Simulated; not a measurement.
# CaFe2As2: the cost of one run

Computed with an electronic-structure code (DFT r²SCAN, scalar-relativistic, plane waves, PAW, unless a step's input says otherwise).

## 1. Starting point

It takes space group Fmmm (No. 69, orthorhombic). Conventional cell: a = 5.488 Å, b = 5.495 Å, c = 11.802 Å, α = 90.00°, β = 90.00°, γ = 90.00°. Ca (site symmetry mmm) is surrounded by 8 As at 3.11 Å and 8 Fe at 3.53 Å. Fe (site symmetry 222) has 4 As at 2.45 Å and 4 Fe at 2.74 to 2.75 Å as nearest neighbours. As (site symmetry mm2) is surrounded by 4 Fe at 2.45 Å and 1 As at 2.92 Å and 4 Ca at 3.11 Å.

As a file:

```
Ca Fe As
1.0
     0.00000    2.74760    5.90119
     2.74400    0.00000    5.90119
     2.74400    2.74760    0.00000
Ca Fe As
1 2 2
Direct
  0.50000 0.50000 0.50000
  0.25000 0.25000 0.25000
  0.75000 0.75000 0.75000
  0.87624 0.87624 0.12376
  0.12376 0.12376 0.87624
```

Starting moments: Fe 2.50 μB.

## 2. First run, at the start cell

Contents of input.yaml:

```yaml
crystal:
  lattice:
    - [0.0, 2.7476037344, 5.9011939204]
    - [2.7440008356, 0.0, 5.9011939204]
    - [2.7440008356, 2.7476037344, 0.0]
  atoms:
    - { symbol: Ca, position: [0.5, 0.5, 0.5] }
    - { symbol: Fe, position: [0.25, 0.25, 0.25], spin: 2.5 }
    - { symbol: Fe, position: [0.75, 0.75, 0.75], spin: 2.5 }
    - { symbol: As, position: [0.8762355, 0.8762355, 0.1237645] }
    - { symbol: As, position: [0.1237645, 0.1237645, 0.8762355] }
basis:
  ecutwfc: 420
  ecutrho_ratio: 4
kpoints:
  mp_grid: { grid: [6, 6, 6] }
hamiltonian:
  xc: pbe
scf:
  occupations: { method: gaussian, width: 0.05 }
output:
  forces: true
  stress: true
  eigenvalues: true
  populations: true
magnetization:
  spin_polarized: true
relax:
  f_tol: 0.03
  max_steps: 60
  cell: { stress_tol: 0.3 }
```

On the command line:

```sh
dft run input.yaml --threads 4 --pin off --max-ram 10240MiB --backend cpu --events-out ev --progress --plain --runs-dir out
```

**Question.** How long does this run take on 4 threads of Intel Xeon 6975P-C (Granite Rapids), shared host, and how much memory does it need?

About 27 s, with a peak of 0.73 GiB.
